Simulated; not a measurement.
**Si2Bi: one candidate structure**

Aim: relax Si2Bi from this start, CaC2 type (I4/mmm, No. 139), and see where it ends.

Computed with an electronic-structure code (DFT PBE, scalar-relativistic, plane waves, PAW, unless a step's input says otherwise).

1 further run of the same task is left out (it didn't finish).

## (1) The starting structure

Symmetry: I4/mmm, No. 139, tetragonal system. Conventional cell: a = 4.268 Å, b = 4.268 Å, c = 7.000 Å, α = 90.00°, β = 90.00°, γ = 90.00°. Around Si (site symmetry 4mm) lie 1 Si at 1.30 Å. Bi (site symmetry 4/mmm) is surrounded by 10 Si at 2.85 to 3.09 Å.

As a file:

```
CELL_PARAMETERS angstrom
-2.13409 2.13409 3.50013
2.13409 -2.13409 3.50013
2.13409 2.13409 -3.50013
ATOMIC_POSITIONS crystal
Si 0.59300 0.59300 0.00000
Si 0.40700 0.40700 0.00000
Bi 0.00000 0.00000 0.00000
```

## (2) Quick check of gap, pressure and forces

Input file input.yaml:

```yaml
crystal:
  lattice:
    - [-2.1340888533, 2.1340888533, 3.500125163]
    - [2.1340888533, -2.1340888533, 3.500125163]
    - [2.1340888533, 2.1340888533, -3.500125163]
  atoms:
    - { symbol: Si, position: [0.593, 0.593, 0.0] }
    - { symbol: Si, position: [0.407, 0.407, 0.0] }
    - { symbol: Bi, position: [0.0, 0.0, 0.0] }
basis:
  ecutwfc: 420
kpoints:
  mp_grid: { grid: [6, 6, 6] }
hamiltonian:
  xc: pbe
scf:
  occupations: { method: gaussian, width: 0.1 }
  lower_state_search: "off"
output:
  forces: true
  stress: true
  eigenvalues: true
```

Command:

```
$ dft run input.yaml --threads 1 --pin off --max-ram 2560MiB --backend cpu --events-out ev --progress --plain --runs-dir out
```

What it wrote, shortened:

```text
Warning: RAYON_NUM_THREADS=1 ignored (pool sized by the plan → 1); use --threads N
[...]
Pseudopotentials: kind: paw
Pseudopotential: Si, paw, valence charge 4, recommended cutoff 420 eV (normal), Si.paw
Pseudopotential: Bi, paw, valence charge 15, recommended cutoff 420 eV (normal), Bi.paw
Functional definition: PBE
[...]
Crystal: 3 atoms, lattice volume = 63.763 Å³
Basis set: ecut = 420 eV, 1251 PW (Γ), exchange–correlation on 64×64×64 points (8 copies of the dense FFT grid, shifted against one another)
Bands: 16, of which v1, the nominal top of the filled ones, is band 12 counted from 1 (11 counted from 0)
Symmetry: 16 space group operations
Space group: I4/mmm (ITA 139), of the structure as read, at distance tolerance 4.0e-5 Å
[...]
SCF converged after 7 iterations
Free energy (F): -13643.802181 eV
[...]
E sigma→0 (E₀):  -13643.796794 eV
Entropy (-TS):   -0.010773 eV (-3.591 meV/atom)
Fermi energy:    10.378496 eV
[...]
--- Forces (eV/Å), atoms counted from 1 ---
  atom   1  Si     0.00000000    -0.00000000    79.20398790
  atom   2  Si     0.00000000     0.00000000   -79.20398790
  atom   3  Bi     0.00000000     0.00000000    -0.00000000
[...]
--- Stress (GPa, compression-positive) ---
        8.414869      -0.000000       0.000000
       -0.000000       8.414869      -0.000000
        0.000000      -0.000000     267.320163
  P = ⅓ Tr σ = 94.7166 GPa (947.166 kbar)
--- Band table (eV; the first three rows and the last of 30) ---
  k-point 0: bands = ["-12.8554", "-12.8546", "-12.8534", "-12.8290", "-12.8290", "-3.7764", "2.4732", "5.9432", "5.9432", "6.8871", "9.7470", "10.2023", "11.6522", "11.6522", "12.6470", "12.6470"]
[...]
```

Wall time 2.9 s (1 thread of Arm Neoverse V1, shared host); peak memory 0.33 GiB.

From the probe: pressure 94.7 GPa, largest force 79.20 eV/Å, gap on this mesh none (metal). With stress or forces this large, a rough relaxation on a coarse mesh goes ahead of the careful one.

## (3) Coarse relaxation

Edit input.yaml of step 2 so:

```diff
@@ -22 +22,6 @@
   eigenvalues: true
+relax:
+  adjacent_minimum: "off"
+  f_tol: 0.04
+  max_steps: 70
+  cell: { stress_tol: 0.4 }
```

Command:

```
$ dft run input.yaml --threads 1 --pin off --max-ram 2560MiB --backend cpu --events-out ev --progress --plain --runs-dir out
```

What it wrote:

```text
Warning: RAYON_NUM_THREADS=1 ignored (pool sized by the plan → 1); use --threads N
Engine: dft, aarch64-unknown-linux-gnu
[... 4 set-up lines as earlier in the session ...]
  parameter kappa = 0.804
  parameter beta = 0.06672455060314922
  exchange = pbe_x(kappa = kappa, mu = beta*pi^2/3)
  correlation = pbe_c(beta = beta)
Crystal: 3 atoms, lattice volume = 63.763 Å³
Basis set: ecut = 420 eV, 1251 PW (Γ), exchange–correlation on 64×64×64 points (8 copies of the dense FFT grid, shifted against one another)
Bands: 16, of which v1, the nominal top of the filled ones, is band 12 counted from 1 (11 counted from 0)
[... 2 set-up lines as earlier in the session ...]
k-points: 30 of 216
Non-local potential: Si, projectors of the file, l = 0: 2, l = 1: 2, l = 2: 2
Non-local potential: Bi, projectors of the file, l = 0: 2, l = 1: 2, l = 2: 2, l = 3: 2
PAW form: soft (Blöchl's): semilocal exchange-correlation on the pseudo side does not see the compensation charge
PAW one-centre angular grid: Si, 110 points (default); XC on 64 Gauss nodes
PAW one-centre angular grid: Bi, 590 points (default); XC on 64 Gauss nodes
Initial density: superposition of atomic densities (neutral atoms: chi_scale 0, normalization atom), corrected by the library's trained network
Initial wavefunctions: pseudopotential atomic-orbital guess
Functional: x = pbe(κ = 0.804, μ = 0.2195149727645171), c = pbe(β = 0.06672455060314922)
SCF iter   1: F=—  HF=-13643.854300 eV  |F-HF|=—  |Δ(HF+E_count)|=         —  Δρ=1.56e-2  dr2=1.55e-1  ethr=1.77e-3  ⟨swp⟩=6.5  Hψ=3044  notcnv=0
preconditioner: auto → Kerker (q_TF=auto, 2.302 Å⁻¹)  [metal: Δε(μ)=0.017 eV  Ē_g=8.664 eV  σ=0.100 eV  W_gap=0.10  n_scr=14 (ndim 8)  ℏωp=16.8 eV  f_vac=0.000  D(μ)=2.57/eV (n_scr^D=14)]
SCF iter   2: F=—  HF=-13643.815297 eV  |F-HF|=—  |Δ(HF+E_count)|=   3.90e-2  Δρ=8.22e-3  dr2=4.39e-2  ethr=6.76e-4  ⟨swp⟩=1.3  Hψ=743  notcnv=0  defer=1
SCF iter   3: F=—  HF=-13643.802852 eV  |F-HF|=—  |Δ(HF+E_count)|=   1.24e-2  Δρ=1.87e-3  dr2=3.76e-3  ethr=1.91e-4  ⟨swp⟩=2.0  Hψ=594  notcnv=0  defer=3
SCF iter   4: F=—  HF=-13643.802136 eV  |F-HF|=—  |Δ(HF+E_count)|=   7.16e-4  Δρ=4.22e-4  dr2=1.55e-4  ethr=1.63e-5  ⟨swp⟩=2.8  Hψ=782  notcnv=0  defer=3
SCF iter   5: F=—  HF=-13643.802166 eV  |F-HF|=—  |Δ(HF+E_count)|=   2.98e-5  Δρ=1.46e-4  dr2=1.93e-5  ethr=6.74e-7  ⟨swp⟩=2.4  Hψ=823  notcnv=0  defer=3
SCF iter   6: F=—  HF=-13643.802180 eV  |F-HF|=—  |Δ(HF+E_count)|=   1.42e-5  Δρ=2.97e-5  dr2=5.97e-7  ethr=8.41e-8  ⟨swp⟩=2.3  Hψ=622  notcnv=0  defer=3
SCF iter   7: F=-13643.802181 eV  HF=-13643.802181 eV  |F-HF|=2.57e-8  |Δ(HF+E_count)|=   6.19e-7  Δρ=6.75e-6  dr2=2.57e-8  ethr=4.35e-10  ⟨swp⟩=8.4  Hψ=2668  notcnv=0
SCF 1 converged in 7 iterations: F = -13643.802181 eV  dr2 = 2.57e-8
relax step   1: F+E_penalty+E_count = -13643.80218054 eV  Δ(F+E_penalty+E_count) = +0.000e0 eV  max|allowed force component| = 7.920e1 eV/Å  Δτ_max = 0.0000 Å  P = +94.717 GPa  Ω = 63.763 Å³  (7 SCF iters, dr2 threshold 1.00e-7 eV, accepted)
Crystal: 3 atoms, lattice volume = 70.611 Å³
Basis set: ecut = 420 eV, 1373 PW (Γ), exchange–correlation on 64×64×64 points (8 copies of the dense FFT grid, shifted against one another)
Initial density: handed on by an earlier stage of this run
Initial wavefunctions: those handed on with the density
SCF iter   1: F=—  HF=-13662.174752 eV  |F-HF|=—  |Δ(HF+E_count)|=         —  Δρ=3.38e-2  dr2=1.41e0  ethr=3.10e-3  ⟨swp⟩=6.4  Hψ=2811  notcnv=0
preconditioner: auto → none  [insulator: Δε(μ)=0.139 eV  Ē_g=7.992 eV  σ=0.100 eV  W_gap=0.65  n_scr=14 (ndim 8)  ℏωp=15.9 eV  f_vac=0.000  D(μ)=1.12/eV (n_scr^D=8)  ε∞_Penn≈5.0]
SCF iter   2: F=—  HF=-13661.770708 eV  |F-HF|=—  |Δ(HF+E_count)|=   4.04e-1  Δρ=1.15e-2  dr2=8.86e-2  ethr=3.10e-3  ⟨swp⟩=2.9  Hψ=994  notcnv=0  defer=12
SCF iter   3: F=—  HF=-13661.752932 eV  |F-HF|=—  |Δ(HF+E_count)|=   1.78e-2  Δρ=4.54e-3  dr2=1.28e-2  ethr=3.85e-4  ⟨swp⟩=2.3  Hψ=632  notcnv=0  defer=12
SCF iter   4: F=—  HF=-13661.751735 eV  |F-HF|=—  |Δ(HF+E_count)|=   1.20e-3  Δρ=4.63e-4  dr2=7.80e-5  ethr=5.56e-5  ⟨swp⟩=2.0  Hψ=615  notcnv=0  defer=12
SCF iter   5: F=—  HF=-13661.751906 eV  |F-HF|=—  |Δ(HF+E_count)|=   1.71e-4  Δρ=1.43e-4  dr2=5.33e-6  ethr=3.39e-7  ⟨swp⟩=2.7  Hψ=839  notcnv=0  defer=12
SCF iter   6: F=-13661.751923 eV  HF=-13661.751923 eV  |F-HF|=7.33e-8  |Δ(HF+E_count)|=   1.72e-5  Δρ=1.70e-5  dr2=1.98e-7  ethr=1.30e-9  ⟨swp⟩=7.3  Hψ=3082  notcnv=0
SCF 2 converged in 6 iterations: F = -13661.751923 eV  dr2 = 1.98e-7
relax step   2: F+E_penalty+E_count = -13661.75192285 eV  Δ(F+E_penalty+E_count) = -1.795e1 eV  max|allowed force component| = 1.950e1 eV/Å  Δτ_max = 0.1600 Å  P = +28.475 GPa  Ω = 70.611 Å³  energy of the carried Pulay correction = -1.613e-3 eV  (6 SCF iters, dr2 threshold 3.00e-7 eV, accepted)
Crystal: 3 atoms, lattice volume = 73.769 Å³
Basis set: ecut = 420 eV, 1477 PW (Γ), exchange–correlation on 64×64×64 points (8 copies of the dense FFT grid, shifted against one another)
iter 1 solved again at ethr=9.81e-4 eV; its pass at ethr=3.10e-3 eV (dr2=2.26e-1 eV) is discarded
SCF iter   1: F=—  HF=-13664.198221 eV  |F-HF|=—  |Δ(HF+E_count)|=         —  Δρ=1.30e-2  dr2=2.28e-1  ethr=9.81e-4  ⟨swp⟩=1.0  Hψ=3411  notcnv=0
preconditioner: auto → Kerker (q_TF=auto, 2.247 Å⁻¹)  [metal: Δε(μ)=0.061 eV  Ē_g=7.765 eV  σ=0.100 eV  W_gap=0.31  n_scr=14 (ndim 8)  ℏωp=15.6 eV  f_vac=0.000  D(μ)=2.92/eV (n_scr^D=22)]
SCF iter   2: F=—  HF=-13664.139303 eV  |F-HF|=—  |Δ(HF+E_count)|=   5.89e-2  Δρ=6.10e-3  dr2=5.16e-2  ethr=9.81e-4  ⟨swp⟩=1.9  Hψ=550  notcnv=0
SCF iter   3: F=—  HF=-13664.124508 eV  |F-HF|=—  |Δ(HF+E_count)|=   1.48e-2  Δρ=8.09e-4  dr2=6.43e-4  ethr=2.24e-4  ⟨swp⟩=2.0  Hψ=672  notcnv=0
SCF iter   4: F=—  HF=-13664.124538 eV  |F-HF|=—  |Δ(HF+E_count)|=   3.07e-5  Δρ=2.68e-4  dr2=1.10e-4  ethr=2.79e-6  ⟨swp⟩=1.8  Hψ=675  notcnv=0
SCF iter   5: F=—  HF=-13664.124533 eV  |F-HF|=—  |Δ(HF+E_count)|=   5.35e-6  Δρ=6.67e-5  dr2=3.98e-6  ethr=4.79e-7  ⟨swp⟩=2.4  Hψ=648  notcnv=0
SCF iter   6: F=—  HF=-13664.124536 eV  |F-HF|=—  |Δ(HF+E_count)|=   2.79e-6  Δρ=2.06e-5  dr2=4.45e-7  ethr=1.30e-9  ⟨swp⟩=7.8  Hψ=2681  notcnv=0
SCF iter   7: F=-13664.124536 eV  HF=-13664.124536 eV  |F-HF|=8.20e-9  |Δ(HF+E_count)|=   3.29e-7  Δρ=3.49e-6  dr2=6.35e-9  ethr=1.30e-9  ⟨swp⟩=5.7  Hψ=1980  notcnv=0
SCF 3 converged in 7 iterations: F = -13664.124536 eV  dr2 = 6.35e-9
relax step   3: F+E_penalty+E_count = -13664.12453607 eV  Δ(F+E_penalty+E_count) = -2.373e0 eV  max|allowed force component| = 9.749e0 eV/Å  Δτ_max = 0.0362 Å  P = +13.634 GPa  Ω = 73.769 Å³  energy of the carried Pulay correction = -2.303e-3 eV  (7 SCF iters, dr2 threshold 3.00e-7 eV, accepted)
[... from here on, the SCF cycles and remarks between the steps are left out ...]
relax step   4: F+E_penalty+E_count = -13665.32876257 eV  Δ(F+E_penalty+E_count) = -1.204e0 eV  max|allowed force component| = 4.029e0 eV/Å  Δτ_max = 0.0578 Å  P = +4.786 GPa  Ω = 74.487 Å³  energy of the carried Pulay correction = -2.455e-3 eV  (6 SCF iters, dr2 threshold 3.00e-7 eV, accepted)
relax step   5: F+E_penalty+E_count = -13665.92077868 eV  Δ(F+E_penalty+E_count) = -5.920e-1 eV  max|allowed force component| = 1.276e0 eV/Å  Δτ_max = 0.0433 Å  P = +2.270 GPa  Ω = 70.352 Å³  energy of the carried Pulay correction = -1.555e-3 eV  (6 SCF iters, dr2 threshold 3.00e-7 eV, accepted)
relax step   6: F+E_penalty+E_count = -13665.98209063 eV  Δ(F+E_penalty+E_count) = -6.131e-2 eV  max|allowed force component| = 6.971e-1 eV/Å  Δτ_max = 0.0204 Å  P = +1.572 GPa  Ω = 69.903 Å³  energy of the carried Pulay correction = -1.454e-3 eV  (5 SCF iters, dr2 threshold 3.00e-7 eV, accepted)
relax step   7: F+E_penalty+E_count = -13666.00728267 eV  Δ(F+E_penalty+E_count) = -2.519e-2 eV  max|allowed force component| = 1.887e-1 eV/Å  Δτ_max = 0.0214 Å  P = -0.858 GPa  Ω = 72.032 Å³  energy of the carried Pulay correction = -1.927e-3 eV  (6 SCF iters, dr2 threshold 3.00e-7 eV, accepted)
relax step   8: F+E_penalty+E_count = -13666.01854736 eV  Δ(F+E_penalty+E_count) = -1.126e-2 eV  max|allowed force component| = 1.226e-3 eV/Å  Δτ_max = 0.0204 Å  P = -0.204 GPa  Ω = 70.393 Å³  energy of the carried Pulay correction = -1.564e-3 eV  (5 SCF iters, dr2 threshold 3.00e-7 eV, accepted)
relax step   9: F+E_penalty+E_count = -13666.03150305 eV  Δ(F+E_penalty+E_count) = -1.296e-2 eV  max|allowed force component| = 3.894e-3 eV/Å  Δτ_max = 0.0000 Å  P = +0.067 GPa  Ω = 70.393 Å³  stress off target by 9.19e-1 GPa  SCF on the basis re-selected at this cell (its energy is not comparable with the rows above)  (5 SCF iters)
relax step  10: F+E_penalty+E_count = -13666.03400278 eV  Δ(F+E_penalty+E_count) = -2.500e-3 eV  max|allowed force component| = 6.228e-3 eV/Å  Δτ_max = 0.0005 Å  P = -0.177 GPa  Ω = 70.329 Å³  energy of the carried Pulay correction = +1.302e-5 eV  (4 SCF iters, dr2 threshold 3.00e-7 eV, accepted)
iter 1 solved again at ethr=1.59e-7 eV; its pass at ethr=3.10e-3 eV (dr2=3.66e-5 eV) is discarded
SCF iter   1: F=—  HF=-13666.033983 eV  |F-HF|=—  |Δ(HF+E_count)|=         —  Δρ=5.36e-5  dr2=2.55e-7  ethr=1.59e-7  ⟨swp⟩=3.5  Hψ=4190  notcnv=0
preconditioner: auto → Kerker (q_TF=auto, 2.265 Å⁻¹)  [metal: Δε(μ)=0.065 eV  Ē_g=7.722 eV  σ=0.100 eV  W_gap=0.35  n_scr=14 (ndim 8)  ℏωp=16.0 eV  f_vac=0.000  D(μ)=1.72/eV (n_scr^D=10)]
SCF iter   2: F=—  HF=-13666.033992 eV  |F-HF|=—  |Δ(HF+E_count)|=   8.30e-6  Δρ=2.79e-5  dr2=9.95e-8  ethr=1.11e-9  ⟨swp⟩=1.9  Hψ=675  notcnv=0
SCF iter   3: F=—  HF=-13666.033994 eV  |F-HF|=—  |Δ(HF+E_count)|=   2.83e-6  Δρ=3.12e-6  dr2=6.49e-9  ethr=4.33e-10  ⟨swp⟩=2.0  Hψ=662  notcnv=0
SCF iter   4: F=-13666.033994 eV  HF=-13666.033994 eV  |F-HF|=3.61e-9  |Δ(HF+E_count)|=   1.52e-8  Δρ=1.09e-6  dr2=3.26e-10  ethr=8.35e-12  ⟨swp⟩=6.3  Hψ=2245  notcnv=0
SCF 11 converged in 4 iterations: F = -13666.033994 eV  dr2 = 3.26e-10
relax step  11: F+E_penalty+E_count = -13666.03399447 eV  Δ(F+E_penalty+E_count) = +8.306e-6 eV  max|allowed force component| = 6.186e-3 eV/Å  Δτ_max = 0.0000 Å  P = -0.177 GPa  Ω = 70.329 Å³  stress off target by 2.18e-1 GPa  SCF on the basis re-selected at this cell (its energy is not comparable with the rows above)  (4 SCF iters)
basis re-selected at this cell: Δ(F+E_penalty+E_count) = +8.306e-6 eV, ΔP = +0.000 GPa vs the last step (what re-selecting the basis moved, of the pressure what is left beyond the Pulay correction that the steps carried, after the strain that the cell walked since its last selection, with what the two solves' SCF thresholds leave and, on support functions, any second-order correction that the steps lacked; it is no measure of the basis error at this ecutwfc). This SCF's stress stands 2.18e-1 GPa from its target on what of the cell is left free (relax.cell.stress_tol is 4.00e-1 GPa) and its largest allowed force component is 6.19e-3 eV/Å (relax.f_tol is 4.00e-2 eV/Å): within both
SCF converged after 4 iterations
Free energy (F): -13666.033994 eV
Harris-Foulkes:  -13666.033994 eV  (|F-HF|=3.61e-9)
Internal energy: -13666.025373 eV  (E = F + TS)
E sigma→0 (E₀):  -13666.029684 eV
Entropy (-TS):   -0.008622 eV (-2.874 meV/atom)
Fermi energy:    9.114497 eV
--- Per-component energies (eV) ---
  E_band       = -89.783841
  E_kinetic    = 376.816769
  E_local      = -1705.318306  (includes V_loc(G=0)·N_el)
  E_nonlocal   = 612.929803
  E_hartree    = 575.503227
  E_xc         = -260.432488
  E_vxc        = -235.851020  (∫ρ·V_xc dr)
  E_paw        = -11686.933669  (= ΣΔE_a)
  E_vpaw       = -289.367013  (= ΣTr[D̂ρ^β])
  E_aug_tail   = -0.000426  (compensation charges beyond the density's cutoff)
  E_ewald      = -1578.590284
  E_smearing   = -0.008622  (= −TS)
  E_closure    = -0.000000  (closes the sum)
  Σ components = -13666.033994   (vs F -13666.033994, Δ=0.00e0)
--- Forces (eV/Å), atoms counted from 1 ---
  atom   1  Si     0.00000000    -0.00000000    -0.00618590
  atom   2  Si     0.00000000    -0.00000000     0.00618590
  atom   3  Bi    -0.00000000     0.00000000     0.00000000
  max |Σ_I F_I| component: 3.82e-17 eV/Å
--- Stress (GPa, compression-positive) ---
       -0.218059      -0.000000      -0.000000
       -0.000000      -0.218059      -0.000000
       -0.000000       0.000000      -0.094184
  P = ⅓ Tr σ = -0.1768 GPa (-1.768 kbar)
--- Band table (eV; the first three rows and the last of 30) ---
  k-point 0: bands = ["-13.9441", "-13.9171", "-13.9120", "-13.9120", "-13.8990", "-4.0451", "3.0709", "5.0429", "6.0215", "6.8219", "7.2651", "7.2651", "9.2022", "9.2022", "13.0426", "13.2619"]
  k-point 1: bands = ["-13.9392", "-13.9143", "-13.9134", "-13.9058", "-13.9050", "-3.6110", "2.0247", "4.6439", "6.2012", "6.3739", "6.4201", "8.2637", "9.4586", "9.9117", "11.0874", "13.7357"]
  k-point 2: bands = ["-13.9300", "-13.9191", "-13.9186", "-13.9156", "-13.8829", "-2.4794", "0.9480", "3.5473", "5.1775", "5.6057", "7.1693", "7.3028", "7.5841", "12.6672", "12.9678", "14.8163"]
  k-point 29: bands = ["-13.9439", "-13.9178", "-13.9088", "-13.9088", "-13.8985", "-3.0980", "0.2715", "2.4556", "5.9823", "5.9823", "10.4600", "11.2246", "12.2755", "12.9696", "12.9696", "14.0064"]
--- Relaxed structure (9 steps of the walk, 9 accepted, 2 SCFs on fresh bases) ---
  F+E_penalty+E_count = -13666.03399447 eV   max|allowed force component| = 6.186e-3 eV/Å   (the final SCF, on the basis selected at the relaxed cell)
  cell:  # Å, volume = 70.3292 Å³
    - [-2.04433669415318, 2.04433669415318, 4.206983432219493]
    - [2.04433669415318, -2.04433669415318, 4.206983432219493]
    - [2.04433669415318, 2.04433669415318, -4.206983432219493]
  atoms:
    - { symbol: Si, position: [0.6444205129107009, 0.6444205129107009, 1.0458510284306947e-33] }
    - { symbol: Si, position: [0.355579487089299, 0.355579487089299, 6.77450443528607e-34] }
    - { symbol: Bi, position: [1.652058517139764e-18, 1.652058517139764e-18, -7.256107865840315e-35] }
```

Wall time 28 s (1 thread of Arm Neoverse V1, shared host); peak memory 0.36 GiB.

Step by step:

```
step  energy from step 1 (eV/cell)  largest force component (eV/Å)  pressure (GPa)  volume (Å³)
   1                        0.0000                         79.2040           94.72        63.76
   2                      -17.9497                         19.4983           28.47        70.61
   3                      -20.3224                          9.7488           13.63        73.77
   4                      -21.5266                          4.0285            4.79        74.49
   5                      -22.1186                          1.2760            2.27        70.35
   6                      -22.1799                          0.6971            1.57        69.90
   7                      -22.2051                          0.1887           -0.86        72.03
   8                      -22.2164                          0.0012           -0.20        70.39
   9                      -22.2293                          0.0039            0.07        70.39
  10                      -22.2318                          0.0062           -0.18        70.33
  11                      -22.2318                          0.0062           -0.18        70.33
```

Step 1 is the start. Steps 9, 11 each repeat the geometry before them on a plane-wave basis chosen anew, so the energy can jump there without any move.

Lengths and angles in the start's conventional setting:

|  | before | after | change |
| --- | --- | --- | --- |
| a (Å) | 4.268 | 4.089 | -4.2 % |
| b (Å) | 4.268 | 4.089 | -4.2 % |
| c (Å) | 7.000 | 8.414 | +20.2 % |
| volume (Å³/atom) | 21.25 | 23.44 | +10.3 % |
| shortest distance (Å) | 1.302 | 2.430 | +86.7 % |
| space group (0.01 Å) | I4/mmm | I4/mmm | same |

Forces and stress were held to the start's 16 operations: a distortion of lower symmetry was not tested.

(Continued in part 2 of 3.)
